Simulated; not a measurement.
# CsLuS2 (element-swapped structure): how the settings move a relaxation, part 2 of 4

Question: which choices in the input matter for CsLuS2 (element-swapped structure)?

Reference level DFT r2SCAN, plane waves, PAW, scalar-relativistic, no spin polarisation. The steps go on from the part before.

### Step 3. Changing settings: mp_grid.grid [8, 8, 8]

input.yaml reads:

```yaml
crystal:
  lattice:
    - [4.078872, 0.0, 0.0]
    - [-2.039436, 3.532411, 0.0]
    - [0.0, -2.354938, 7.775015]
  atoms:
    - { symbol: S, position: [0.23179, 0.46358, 0.69537] }
    - { symbol: S, position: [0.76821, 0.53642, 0.30463] }
    - { symbol: Lu, position: [0.5, 0.0, 0.5] }
    - { symbol: Cs, position: [0.0, 0.0, 0.0] }
  symmetry: { tolerance: 0.0003 }
kpoints:
  mp_grid: { grid: [8, 8, 8], shift: [0, 0, 0] }
magnetization:
  spin_polarized: false
scf:
  occupations: { method: cold, width: 0.0521 }
hamiltonian:
  pseudopotentials: { kind: paw }
  xc: r2scan
basis:
  ecutwfc: 500
output:
  forces: true
  stress: true
  eigenvalues: true
relax:
  max_steps: 40
  cell: {}
```

Run with:

```bash
> dft run input.yaml --threads 1 --pin off --max-ram 2560MiB --backend cpu --events-out ev --progress --plain --runs-dir out
```

Output:

```text
Warning: crystal.lattice misses the space group found at crystal.symmetry.tolerance 3.0e-4 in a digit that the deck types, which is why this is a warning: making the lattice exact moves one of its numbers by a whole unit of that number's last typed decimal, or more. The operation that it misses by the most changes a squared length by the fraction 2.16e-6. The run uses the lattice that is a stretch of the typed one, with no rotation, onto the one that keeps every operation to a double's rounding (on a very oblique basis the stretch itself rounds by more); the deck's lattice vector that moved farthest moved by 2.52e-6 Å. To run the lattice as typed, set crystal.symmetry.tolerance under 2.15e-6, the least fraction by which an operation that the lattice misses changes a squared length (the same key also sets how far an atom may lie from its image, so lowering it can lose operations that the atoms keep only within it), or set crystal.symmetry.detect: false (a key that needs symmetry detection or time reversal refuses this as the deck is read). crystal.lattice made exact, in Å and degrees: [[4.078874441739126, 0.0, 0.0], [-2.039437220869563, 3.5324088853931013, -6.057708061426684e-7], [0.0, -2.3549379235958, 7.775015403847546]]. Pasted over the deck's crystal.lattice, beside positions in fractional coordinates, it runs the same cell (given as lengths and angles, that cell in the form's own orientation, a rigid turn of the misfit's size from the one run here, for which a checkpoint.post_process_only pass over this run's state can be refused: where this run relaxes nothing, give such a pass this deck's own crystal.lattice, as typed; behind a relaxation, as crystal.lattice, the state's own cell, identity.cell in its checkpoint.json), and a matrix so pasted ends this notice, except on a very skew basis of the lattice, where the rounding of the pasted numbers themselves can read as a misfit: the cell is then moved again, and that move is told again. The lattice as run is in this notice's lattice.as_run_ang field (Run.prep()["deck_notices"] in Python, the deck_notice line of an events file, deck_notices of dft run --dry-run=json, or deck_notices in record.json in the deck's checkpoint.write directory).
Warning: RAYON_NUM_THREADS=1 ignored (pool sized by the plan → 1); use --threads N
Engine: dft, aarch64-unknown-linux-gnu
Pseudopotentials: kind: paw
Pseudopotential: S, paw, valence charge 6, recommended cutoff 500 eV (meta_gga), S.paw
Pseudopotential: Lu, paw, valence charge 25, recommended cutoff 500 eV (meta_gga), Lu.paw
Pseudopotential: Cs, paw, valence charge 9, recommended cutoff 500 eV (meta_gga), Cs.paw
Functional definition: r2SCAN
  parameter k0 = 0.174
  parameter k1 = 0.065
  parameter a1 = 4.9479
  exchange = r2scan_x(k0 = k0, k1 = k1, a1 = a1)
  correlation = r2scan_c
Crystal: 4 atoms, lattice volume = 112.024 Å³
Basis set: ecut = 500 eV, 2849 PW (Γ), exchange–correlation on 120×120×240 points (64 copies of the dense FFT grid, shifted against one another)
Bands: 28, of which v1, the nominal top of the filled ones, is band 23 counted from 1 (22 counted from 0)
Symmetry: 12 space group operations
Space group: R-3m (ITA 166), of the structure as read, at distance tolerance 1.4e-3 Å
k-points: 65 of 512
Non-local potential: S, projectors of the file, l = 0: 2, l = 1: 2, l = 2: 2
Non-local potential: Lu, projectors of the file, l = 0: 3, l = 1: 2, l = 2: 2, l = 3: 3
Non-local potential: Cs, projectors of the file, l = 0: 3, l = 1: 2, l = 2: 2, l = 3: 2
PAW form: soft (Blöchl's): semilocal exchange-correlation on the pseudo side does not see the compensation charge
PAW frozen core: S, regenerated for the run's functional (the file was generated under x = pbe(κ = 0.804, μ = 0.2195149727645171), c = pbe(β = 0.06672455060314922))
PAW frozen core: Lu, regenerated for the run's functional (the file was generated under x = pbe(κ = 0.804, μ = 0.2195149727645171), c = pbe(β = 0.06672455060314922))
PAW frozen core: Cs, regenerated for the run's functional (the file was generated under x = pbe(κ = 0.804, μ = 0.2195149727645171), c = pbe(β = 0.06672455060314922))
PAW one-centre angular grid: S, 302 points (default); XC on 160 Gauss nodes
PAW one-centre angular grid: Lu, 974 points (default); XC on 160 Gauss nodes
PAW one-centre angular grid: Cs, 302 points (default); XC on 160 Gauss nodes
Initial density: superposition of atomic densities (neutral atoms: chi_scale 0, normalization atom), corrected by the library's trained network
Initial wavefunctions: pseudopotential atomic-orbital guess
Functional: x = r2scan, c = r2scan; τ floored in thin density (d = 2e-4 eV/Å³)
SCF iter   1: F=—  HF=-22249.392804 eV  |F-HF|=—  |Δ(HF+E_count)|=         —  Δρ=5.68e-3  dr2=2.42e-2  dr2_τ=2.00e-2  ethr=1.77e-3  ⟨swp⟩=6.4  Hψ=7944  notcnv=0
preconditioner: auto → Resta (q_TF=auto, 2.352 Å⁻¹)  ε∞=5.1  [insulator: Δε(μ)=2.504 eV  Ē_g=10.633 eV  σ=0.052 eV  W_gap=1.00  n_scr=28 (ndim 8)  ℏωp=21.6 eV  f_vac=0.024  D(μ)=0.00/eV (n_scr^D=0)  ε∞_Penn≈5.1]
SCF iter   2: F=—  HF=-22249.417843 eV  |F-HF|=—  |Δ(HF+E_count)|=   2.50e-2  S|Δr|=    0.00e0  Δρ=3.95e-3  dr2=1.32e-2  dr2_τ=2.82e-3  ethr=5.25e-5  ⟨swp⟩=3.0  Hψ=4288  notcnv=0  defer=65
SCF iter   3: F=—  HF=-22249.408151 eV  |F-HF|=—  |Δ(HF+E_count)|=   9.69e-3  S|Δr|=    0.00e0  Δρ=2.23e-3  dr2=4.13e-3  dr2_τ=1.90e-4  ethr=2.88e-5  ⟨swp⟩=2.1  Hψ=3503  notcnv=0  defer=65
SCF iter   4: F=—  HF=-22249.407901 eV  |F-HF|=—  |Δ(HF+E_count)|=   2.50e-4  S|Δr|=    0.00e0  Δρ=2.89e-4  dr2=1.28e-4  dr2_τ=1.27e-5  ethr=8.98e-6  ⟨swp⟩=2.0  Hψ=3835  notcnv=0  defer=65
SCF iter   5: F=—  HF=-22249.407910 eV  |F-HF|=—  |Δ(HF+E_count)|=   9.63e-6  S|Δr|=    0.00e0  Δρ=1.09e-4  dr2=1.58e-5  dr2_τ=7.70e-7  ethr=2.78e-7  ⟨swp⟩=2.0  Hψ=2167  notcnv=0  defer=65
SCF iter   6: F=—  HF=-22249.407919 eV  |F-HF|=—  |Δ(HF+E_count)|=   8.22e-6  S|Δr|=    0.00e0  Δρ=2.55e-5  dr2=1.15e-6  dr2_τ=4.16e-8  ethr=3.43e-8  ⟨swp⟩=2.0  Hψ=3250  notcnv=0  defer=65
SCF iter   7: F=-22249.407919 eV  HF=-22249.407919 eV  |F-HF|=6.41e-9  |Δ(HF+E_count)|=   3.68e-7  S|Δr|=    0.00e0  Δρ=5.87e-6  dr2=5.32e-8  dr2_τ=6.39e-9  ethr=2.17e-10  ⟨swp⟩=9.0  Hψ=10172  notcnv=0
SCF 1 converged in 7 iterations: F = -22249.407919 eV  dr2 = 5.32e-8
relax step   1: F+E_penalty+E_count = -22249.40791896 eV  Δ(F+E_penalty+E_count) = +0.000e0 eV  max|allowed force component| = 1.207e0 eV/Å  Δτ_max = 0.0000 Å  P = -1.554 GPa  Ω = 112.024 Å³  (7 SCF iters, dr2 threshold 1.00e-7 eV, accepted)
Crystal: 4 atoms, lattice volume = 110.025 Å³
Basis set: ecut = 500 eV, 2801 PW (Γ), exchange–correlation on 120×120×240 points (64 copies of the dense FFT grid, shifted against one another)
Initial density: handed on by an earlier stage of this run
Initial wavefunctions: those handed on with the density
iter 1 solved again at ethr=1.88e-4 eV; its pass at ethr=3.10e-3 eV (dr2=8.65e-2 eV) is discarded
SCF iter   1: F=—  HF=-22249.436529 eV  |F-HF|=—  |Δ(HF+E_count)|=         —  Δρ=5.75e-3  dr2=8.76e-2  dr2_τ=2.77e-1  ethr=1.88e-4  ⟨swp⟩=1.2  Hψ=11147  notcnv=0
preconditioner: auto → Resta (q_TF=auto, 2.359 Å⁻¹)  ε∞=5.4  [insulator: Δε(μ)=2.398 eV  Ē_g=10.404 eV  σ=0.052 eV  W_gap=1.00  n_scr=28 (ndim 8)  ℏωp=21.8 eV  f_vac=0.028  D(μ)=0.00/eV (n_scr^D=0)  ε∞_Penn≈5.4]
SCF iter   2: F=—  HF=-22249.544280 eV  |F-HF|=—  |Δ(HF+E_count)|=   1.08e-1  S|Δr|=    0.00e0  Δρ=2.92e-3  dr2=1.29e-2  dr2_τ=4.45e-4  ethr=1.88e-4  ⟨swp⟩=2.9  Hψ=3421  notcnv=0
SCF iter   3: F=—  HF=-22249.542565 eV  |F-HF|=—  |Δ(HF+E_count)|=   1.72e-3  S|Δr|=    0.00e0  Δρ=8.41e-4  dr2=2.24e-3  dr2_τ=3.96e-5  ethr=2.80e-5  ⟨swp⟩=2.7  Hψ=3620  notcnv=0  defer=14
SCF iter   4: F=—  HF=-22249.542242 eV  |F-HF|=—  |Δ(HF+E_count)|=   3.22e-4  S|Δr|=    0.00e0  Δρ=5.53e-4  dr2=5.05e-4  dr2_τ=3.26e-5  ethr=4.86e-6  ⟨swp⟩=2.0  Hψ=3254  notcnv=0  defer=14
SCF iter   5: F=—  HF=-22249.542035 eV  |F-HF|=—  |Δ(HF+E_count)|=   2.07e-4  S|Δr|=    0.00e0  Δρ=2.42e-4  dr2=1.36e-4  dr2_τ=2.30e-6  ethr=1.10e-6  ⟨swp⟩=2.0  Hψ=3178  notcnv=0  defer=14
SCF iter   6: F=—  HF=-22249.542024 eV  |F-HF|=—  |Δ(HF+E_count)|=   1.10e-5  S|Δr|=    0.00e0  Δρ=5.94e-5  dr2=7.69e-6  dr2_τ=1.70e-7  ethr=2.96e-7  ⟨swp⟩=2.1  Hψ=2751  notcnv=0  defer=17
SCF iter   7: F=—  HF=-22249.542026 eV  |F-HF|=—  |Δ(HF+E_count)|=   1.61e-6  S|Δr|=    0.00e0  Δρ=2.03e-5  dr2=7.70e-7  dr2_τ=1.61e-8  ethr=1.67e-8  ⟨swp⟩=2.3  Hψ=2923  notcnv=0  defer=27
SCF iter   8: F=-22249.542026 eV  HF=-22249.542026 eV  |F-HF|=7.30e-9  |Δ(HF+E_count)|=   1.64e-7  S|Δr|=    0.00e0  Δρ=4.80e-6  dr2=5.19e-8  dr2_τ=3.58e-9  ethr=8.70e-10  ⟨swp⟩=10.2  Hψ=8837  notcnv=0
SCF 2 converged in 8 iterations: F = -22249.542026 eV  dr2 = 5.19e-8
relax step   2: F+E_penalty+E_count = -22249.54202619 eV  Δ(F+E_penalty+E_count) = -1.341e-1 eV  max|allowed force component| = 6.854e-1 eV/Å  Δτ_max = 0.1945 Å  P = +1.724 GPa  Ω = 110.025 Å³  energy of the carried Pulay correction = +2.706e-4 eV  (8 SCF iters, dr2 threshold 4.00e-7 eV, accepted)
Crystal: 4 atoms, lattice volume = 111.205 Å³
Basis set: ecut = 500 eV, 2861 PW (Γ), exchange–correlation on 120×120×240 points (64 copies of the dense FFT grid, shifted against one another)
iter 1 solved again at ethr=1.38e-5 eV; its pass at ethr=3.10e-3 eV (dr2=6.34e-3 eV) is discarded
SCF iter   1: F=—  HF=-22249.590124 eV  |F-HF|=—  |Δ(HF+E_count)|=         —  Δρ=2.39e-3  dr2=6.47e-3  dr2_τ=4.49e-2  ethr=1.38e-5  ⟨swp⟩=2.0  Hψ=11929  notcnv=0
preconditioner: auto → Resta (q_TF=auto, 2.355 Å⁻¹)  ε∞=5.3  [insulator: Δε(μ)=2.454 eV  Ē_g=10.449 eV  σ=0.052 eV  W_gap=1.00  n_scr=30 (ndim 8)  ℏωp=21.7 eV  f_vac=0.027  D(μ)=-0.00/eV (n_scr^D=0)  ε∞_Penn≈5.3]
SCF iter   2: F=—  HF=-22249.613236 eV  |F-HF|=—  |Δ(HF+E_count)|=   2.31e-2  S|Δr|=    0.00e0  Δρ=1.29e-3  dr2=2.03e-3  dr2_τ=5.19e-5  ethr=1.38e-5  ⟨swp⟩=2.1  Hψ=3644  notcnv=0
SCF iter   3: F=—  HF=-22249.613220 eV  |F-HF|=—  |Δ(HF+E_count)|=   1.56e-5  S|Δr|=    0.00e0  Δρ=3.75e-4  dr2=2.05e-4  dr2_τ=1.68e-5  ethr=4.41e-6  ⟨swp⟩=2.0  Hψ=2995  notcnv=0
SCF iter   4: F=—  HF=-22249.613285 eV  |F-HF|=—  |Δ(HF+E_count)|=   6.44e-5  S|Δr|=    0.00e0  Δρ=2.42e-4  dr2=4.76e-5  dr2_τ=7.16e-6  ethr=4.46e-7  ⟨swp⟩=2.0  Hψ=3315  notcnv=0
SCF iter   5: F=—  HF=-22249.613282 eV  |F-HF|=—  |Δ(HF+E_count)|=   2.79e-6  S|Δr|=    0.00e0  Δρ=1.25e-4  dr2=1.36e-5  dr2_τ=8.77e-7  ethr=1.03e-7  ⟨swp⟩=2.0  Hψ=3249  notcnv=0
SCF iter   6: F=—  HF=-22249.613293 eV  |F-HF|=—  |Δ(HF+E_count)|=   1.11e-5  S|Δr|=    0.00e0  Δρ=2.25e-5  dr2=5.03e-7  dr2_τ=5.08e-8  ethr=2.95e-8  ⟨swp⟩=2.0  Hψ=3315  notcnv=0
SCF iter   7: F=-22249.613294 eV  HF=-22249.613294 eV  |F-HF|=9.06e-10  |Δ(HF+E_count)|=   5.47e-7  S|Δr|=    0.00e0  Δρ=7.84e-6  dr2=8.22e-8  dr2_τ=4.05e-9  ethr=8.70e-10  ⟨swp⟩=7.1  Hψ=9123  notcnv=0
SCF 3 converged in 7 iterations: F = -22249.613294 eV  dr2 = 8.22e-8
relax step   3: F+E_penalty+E_count = -22249.61329376 eV  Δ(F+E_penalty+E_count) = -7.127e-2 eV  max|allowed force component| = 2.675e-2 eV/Å  Δτ_max = 0.0677 Å  P = -0.009 GPa  Ω = 111.205 Å³  energy of the carried Pulay correction = +1.103e-4 eV  (7 SCF iters, dr2 threshold 4.00e-7 eV, accepted)
Crystal: 4 atoms, lattice volume = 111.200 Å³
Basis set: ecut = 500 eV, 2867 PW (Γ), exchange–correlation on 120×120×240 points (64 copies of the dense FFT grid, shifted against one another)
iter 1 solved again at ethr=3.43e-7 eV; its pass at ethr=3.10e-3 eV (dr2=1.58e-4 eV) is discarded
SCF iter   1: F=—  HF=-22249.613363 eV  |F-HF|=—  |Δ(HF+E_count)|=         —  Δρ=2.14e-4  dr2=1.32e-4  dr2_τ=3.99e-4  ethr=3.43e-7  ⟨swp⟩=3.0  Hψ=10555  notcnv=0
preconditioner: auto → Resta (q_TF=auto, 2.355 Å⁻¹)  ε∞=5.3  [insulator: Δε(μ)=2.429 eV  Ē_g=10.459 eV  σ=0.052 eV  W_gap=1.00  n_scr=30 (ndim 8)  ℏωp=21.7 eV  f_vac=0.026  D(μ)=0.00/eV (n_scr^D=0)  ε∞_Penn≈5.3]
SCF iter   2: F=—  HF=-22249.613790 eV  |F-HF|=—  |Δ(HF+E_count)|=   4.26e-4  S|Δr|=    0.00e0  Δρ=1.19e-4  dr2=3.33e-5  dr2_τ=8.24e-7  ethr=2.87e-7  ⟨swp⟩=2.0  Hψ=3315  notcnv=0
SCF iter   3: F=—  HF=-22249.613787 eV  |F-HF|=—  |Δ(HF+E_count)|=   2.63e-6  S|Δr|=    0.00e0  Δρ=4.56e-5  dr2=3.10e-6  dr2_τ=1.76e-7  ethr=7.25e-8  ⟨swp⟩=2.0  Hψ=2739  notcnv=0
SCF iter   4: F=—  HF=-22249.613787 eV  |F-HF|=—  |Δ(HF+E_count)|=   3.40e-7  S|Δr|=    0.00e0  Δρ=3.06e-5  dr2=1.18e-6  dr2_τ=7.38e-8  ethr=6.75e-9  ⟨swp⟩=2.0  Hψ=3315  notcnv=0
SCF iter   5: F=—  HF=-22249.613787 eV  |F-HF|=—  |Δ(HF+E_count)|=   3.21e-8  S|Δr|=    0.00e0  Δρ=1.10e-5  dr2=2.20e-7  dr2_τ=8.83e-9  ethr=2.58e-9  ⟨swp⟩=2.0  Hψ=3227  notcnv=0
SCF iter   6: F=-22249.613787 eV  HF=-22249.613787 eV  |F-HF|=9.71e-10  |Δ(HF+E_count)|=   4.07e-8  S|Δr|=    0.00e0  Δρ=3.09e-6  dr2=1.63e-8  dr2_τ=2.54e-10  ethr=2.83e-10  ⟨swp⟩=6.5  Hψ=9027  notcnv=0
SCF 4 converged in 6 iterations: F = -22249.613787 eV  dr2 = 1.63e-8
relax step   4: F+E_penalty+E_count = -22249.61378680 eV  Δ(F+E_penalty+E_count) = -4.930e-4 eV  max|allowed force component| = 2.050e-3 eV/Å  Δτ_max = 0.0027 Å  P = +0.018 GPa  Ω = 111.200 Å³  energy of the carried Pulay correction = +1.110e-4 eV  (6 SCF iters, dr2 threshold 1.30e-7 eV, accepted)
Basis set: ecut = 500 eV, 2867 PW (Γ), exchange–correlation on 120×120×256 points (64 copies of the dense FFT grid, shifted against one another)
Initial wavefunctions: pseudopotential atomic-orbital guess (no wavefunctions were taken with the density)
iter 1 solved again at ethr=1.48e-7 eV; its pass at ethr=3.10e-3 eV (dr2=6.82e-5 eV) is discarded
SCF iter   1: F=—  HF=-22249.613717 eV  |F-HF|=—  |Δ(HF+E_count)|=         —  Δρ=4.71e-5  dr2=2.17e-7  dr2_τ=1.52e-6  ethr=1.48e-7  ⟨swp⟩=3.8  Hψ=13498  notcnv=0
preconditioner: auto → Resta (q_TF=auto, 2.355 Å⁻¹)  ε∞=5.3  [insulator: Δε(μ)=2.425 eV  Ē_g=10.458 eV  σ=0.052 eV  W_gap=1.00  n_scr=30 (ndim 8)  ℏωp=21.7 eV  f_vac=0.027  D(μ)=0.00/eV (n_scr^D=0)  ε∞_Penn≈5.3]
SCF iter   2: F=—  HF=-22249.613717 eV  |F-HF|=—  |Δ(HF+E_count)|=   8.86e-8  S|Δr|=    0.00e0  Δρ=2.30e-5  dr2=5.40e-8  dr2_τ=9.04e-8  ethr=4.72e-10  ⟨swp⟩=2.0  Hψ=3315  notcnv=0
SCF iter   3: F=—  HF=-22249.613717 eV  |F-HF|=—  |Δ(HF+E_count)|=   2.42e-7  S|Δr|=    0.00e0  Δρ=3.39e-6  dr2=5.42e-9  dr2_τ=1.03e-9  ethr=1.17e-10  ⟨swp⟩=2.0  Hψ=3315  notcnv=0
SCF iter   4: F=—  HF=-22249.613717 eV  |F-HF|=—  |Δ(HF+E_count)|=  5.24e-10  S|Δr|=    0.00e0  Δρ=2.15e-6  dr2=2.53e-9  dr2_τ=3.00e-10  ethr=1.18e-11  ⟨swp⟩=2.0  Hψ=3315  notcnv=0
SCF iter   5: F=—  HF=-22249.613717 eV  |F-HF|=—  |Δ(HF+E_count)|=   1.78e-9  S|Δr|=    0.00e0  Δρ=6.91e-7  dr2=4.19e-10  dr2_τ=3.16e-11  ethr=5.50e-12  ⟨swp⟩=2.0  Hψ=2939  notcnv=0
SCF iter   6: F=—  HF=-22249.613717 eV  |F-HF|=—  |Δ(HF+E_count)|=  2.11e-10  S|Δr|=    0.00e0  Δρ=1.59e-7  dr2=4.44e-11  dr2_τ=8.49e-13  ethr=1.00e-12  ⟨swp⟩=2.0  Hψ=3178  notcnv=0
SCF iter   7: F=-22249.613717 eV  HF=-22249.613717 eV  |F-HF|=3.64e-12  |Δ(HF+E_count)|=  3.64e-12  S|Δr|=    0.00e0  Δρ=5.43e-8  dr2=2.64e-12  dr2_τ=2.94e-13  ethr=1.00e-12  ⟨swp⟩=5.0  Hψ=6982  notcnv=0
SCF 5 converged in 7 iterations: F = -22249.613717 eV  dr2 = 2.64e-12
relax step   5: F+E_penalty+E_count = -22249.61371746 eV  Δ(F+E_penalty+E_count) = +6.934e-5 eV  max|allowed force component| = 1.972e-3 eV/Å  Δτ_max = 0.0000 Å  P = +0.016 GPa  Ω = 111.200 Å³  stress off target by 2.61e-2 GPa  SCF on the basis re-selected at this cell (its energy is not comparable with the rows above)  (7 SCF iters)
basis re-selected at this cell: Δ(F+E_penalty+E_count) = +6.934e-5 eV, ΔP = -0.001 GPa vs the last step (what re-selecting the basis moved, of the pressure what is left beyond the Pulay correction that the steps carried, after the strain that the cell walked since its last selection, with what the two solves' SCF thresholds leave and, on support functions, any second-order correction that the steps lacked; it is no measure of the basis error at this ecutwfc). The dense FFT grid was sized anew with the basis: this SCF ran on 30×30×64 points, the steps before it on 30×30×60, so part of this shift can come from that change (see relax.cell in the input reference). This SCF's stress stands 2.61e-2 GPa from its target on what of the cell is left free (relax.cell.stress_tol is 5.00e-2 GPa) and its largest allowed force component is 1.97e-3 eV/Å (relax.f_tol is 1.00e-2 eV/Å): within both
SCF converged after 7 iterations
Stability not checked: this state was not tested for a lower state beside it, because cold or Methfessel-Paxton smearing, or corrected tetrahedra, fill the levels in a way that the test cannot read (fill_not_monotonic; see scf.lower_state_search)
Free energy (F): -22249.613717 eV
Harris-Foulkes:  -22249.613717 eV  (|F-HF|=3.64e-12)
Internal energy: -22249.613717 eV  (E = F + TS)
E sigma→0 (E₀):  -22249.613717 eV
Fermi energy:    8.555118 eV
Step filling:    the computed levels leave a gap of 2.4253 eV = 46.6 smearing widths at the electron count; against every level under it full and every level over it empty, smearing changes F+E_penalty+E_count by +2.20e-241 meV and its σ→0 estimate by -4.98e-237 meV
--- Per-component energies (eV) ---
  E_band       = -146.114297
  E_kinetic    = 776.759355
  E_local      = -9916.646981  (includes V_loc(G=0)·N_el)
  E_nonlocal   = 655.041371
  E_hartree    = 4297.765149
  E_xc         = -563.804276
  E_vxc        = -622.725505  (∫ρ·V_xc dr)
  E_paw        = -13695.077272  (= ΣΔE_a)
  E_vpaw       = 334.715389  (= ΣTr[D̂ρ^β])
  E_aug_tail   = 0.000016  (compensation charges beyond the density's cutoff)
  E_vtau       = 31.211849  (kinetic-family band-sum trace: ∫τ·v_τ [+ j·A + Jᵃ·Aᵃ] dr)
  E_ewald      = -3804.158947
  E_core_change = 0.507869  (= ΣΔE_core)
  E_smearing   = 0.000000  (= −TS)
  E_closure    = -0.000000  (closes the sum)
  Σ components = -22249.613717   (vs F -22249.613717, Δ=0.00e0)
--- Forces (eV/Å), atoms counted from 1 ---
  atom   1  S      0.00000000    -0.00000000    -0.00197238
  atom   2  S      0.00000000     0.00000000     0.00197238
  atom   3  Lu     0.00000000     0.00000000     0.00000000
  atom   4  Cs     0.00000000    -0.00000000     0.00000000
  max |Σ_I F_I| component: 1.16e-18 eV/Å
--- Stress (GPa, compression-positive) ---
        0.026109       0.000000      -0.000000
        0.000000       0.026109      -0.000000
        0.000000      -0.000000      -0.002722
  P = ⅓ Tr σ = 0.0165 GPa (0.165 kbar)
--- Band table (eV; the first three rows and the last of 65) ---
  k-point 0: bands = ["-49.2123", "-19.2948", "-19.1799", "-19.1799", "-14.6507", "-4.8308", "-4.1542", "-0.7009", "-0.4531", "-0.4531", "3.6295", "3.6295", "3.6603", "3.6800", "3.6939", "3.6939", "3.7272", "4.2293", "5.5780", "5.5780", "7.1862", "7.3059", "7.3059", "10.6053", "11.4831", "11.4831", "11.5550", "13.0766"]
  k-point 1: bands = ["-49.2123", "-19.2948", "-19.1799", "-19.1799", "-14.6507", "-4.8579", "-4.1142", "-0.7276", "-0.4531", "-0.4531", "3.6294", "3.6294", "3.6543", "3.6800", "3.6938", "3.6938", "3.7272", "4.2953", "5.5827", "5.5827", "7.0907", "7.2949", "7.2949", "10.6606", "11.4943", "11.4943", "11.5764", "13.1351"]
  k-point 2: bands = ["-49.2123", "-19.2948", "-19.1799", "-19.1799", "-14.6505", "-4.9141", "-4.0260", "-0.7923", "-0.4532", "-0.4532", "3.6291", "3.6291", "3.6435", "3.6800", "3.6938", "3.6938", "3.7272", "4.4633", "5.5942", "5.5942", "6.8561", "7.2684", "7.2684", "10.7823", "11.5221", "11.5221", "11.6088", "13.0680"]
  k-point 64: bands = ["-49.2093", "-19.2740", "-19.2666", "-19.2415", "-14.4120", "-4.0686", "-3.9771", "-1.6329", "-1.2885", "-0.7804", "3.6401", "3.6593", "3.6723", "3.6754", "3.6943", "3.7008", "3.7040", "4.4153", "4.8372", "5.3538", "5.6965", "6.1083", "6.2366", "11.4167", "12.3071", "12.5042", "12.6409", "13.7899"]
--- Relaxed structure (4 steps of the walk, 4 accepted, 1 SCFs on fresh bases) ---
  F+E_penalty+E_count = -22249.61371746 eV   max|allowed force component| = 1.972e-3 eV/Å   (the final SCF, on the basis selected at the relaxed cell)
  cell:  # Å, volume = 111.2001 Å³
    - [3.9969805631336555, -8.69111247019282e-34, 8.69111247019282e-34]
    - [-1.9984902815668277, 3.4614867061063257, -5.936084016359249e-7]
    - [1.6566710816307715e-33, -2.307656425757523, 8.037308091451557]
  atoms:
    - { symbol: S, position: [0.22623824103309795, 0.4524764820661959, 0.6787147230992939] }
    - { symbol: S, position: [0.773761758966902, 0.5475235179338039, 0.32128527690070574] }
    - { symbol: Lu, position: [0.5000000000000001, 0.0, 0.5] }
    - { symbol: Cs, position: [5.949736336162048e-19, 1.1899472672324095e-18, 1.784921033311677e-18] }
```

It took 2.7 min on 1 thread of Arm Neoverse V2, shared host; peak memory 0.77 GiB.

Changing the k-point mesh moves the energy by -1.1 meV/atom, and the gap on the mesh goes from 2.55 to 2.43 eV. The energy is not variational in the mesh, so the sign tells nothing. A gap read on a mesh depends on which points the mesh holds, and a coarse mesh shifts the density too. Cost: 2.7 min against 60 s.

[end of part 2 of 4]
